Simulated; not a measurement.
# GeAs (quartet): inputs that go wrong

2 inputs are run for GeAs (quartet) as typed; the log has to tell whether the result can be used and what must change.

The runs use an electronic-structure code, Gaussian basis; the settings change from run to run.

17 further runs of the same task are left out: 5 that didn't finish, 12 set aside as unsound or not needed.

### 1 What is computed

The geometry is a PBE0/def2-TZVP stationary point (not a proven minimum). No spin-orbit coupling is included. 

2 atoms, charge 0, spin multiplicity 4.

Atoms are counted from 1 here; the program's logs count them from 0.

Bond lengths: Ge1–As2 2.531 Å.

### 2 Input 1

The input, in.yaml:

```yaml
crystal:
  periodic: [false, false, false]
  atoms:
    - {symbol: Ge, position_ang: [0.000000, 0.000000, 0.000000]}
    - {symbol: As, position_ang: [0.000000, 0.000000, 2.531100]}
basis:
  gaussian: {orbitals: cc-pVDZ, point_charges: [{charge: -0.50, position_ang: [3.277, 0.284, -0.684]}]}
correlation: {method: sc_nevpt2, electrons: outside_noble_gas, active_space: {window: {electrons: 5, orbitals: 5}}}
magnetization: {spin_polarized: true, initial_magnetization: 3}
```

Launch:

```
$ dft run in.yaml --threads 1 --pin off --events-out ev --progress --plain --max-ram 2393MiB
```

The program printed:

```text
Error: invalid value for `correlation.active_space`: it starts from restricted Hartree–Fock orbitals; set hamiltonian.xc: hf without magnetization.spin_polarized
```

Wall time 0.03 s (1 thread of Arm Neoverse V2, shared host).

Diagnosis: The run was refused. An active space is asked on unrestricted orbitals. To mend it, drop spin_polarized: true.

### 3 Input 2

The input, in.yaml:

```yaml
crystal:
  periodic: [false, false, false]
  atoms:
    - {symbol: Ge, position_ang: [0.000000, 0.000000, 0.000000]}
    - {symbol: As, position_ang: [0.000000, 0.000000, 2.531100]}
basis:
  gaussian: {orbitals: cc-pVDZ}
magnetization: {spin_polarized: false, initial_magnetization: 3}
correlation: {method: sc_nevpt2, electrons: outside_noble_gas, active_space: {window: {electrons: 5, orbitals: 5}, states: [{multiplicity: 4, weights: [1, 1]}], root: 5}}
```

Launched as before.

The program printed:

```text
Error: the active space averages no state 5, counted from zero
```

It took 0.03 s on 1 thread of Arm Neoverse V2, shared host.

What is wrong: The run was refused. The root asked for lies beyond the states averaged. Fix: average more states or name a lower root.

### 4 Summary

```csv
input,level,ended,cause,time
1,"NEVPT2(5,5)/cc-pVDZ",refused,an active space is asked on unrestricted orbitals,0.03 s
2,"NEVPT2(5,5)/cc-pVDZ",refused,the root asked for lies beyond the states averaged,0.03 s
```

2 refused.
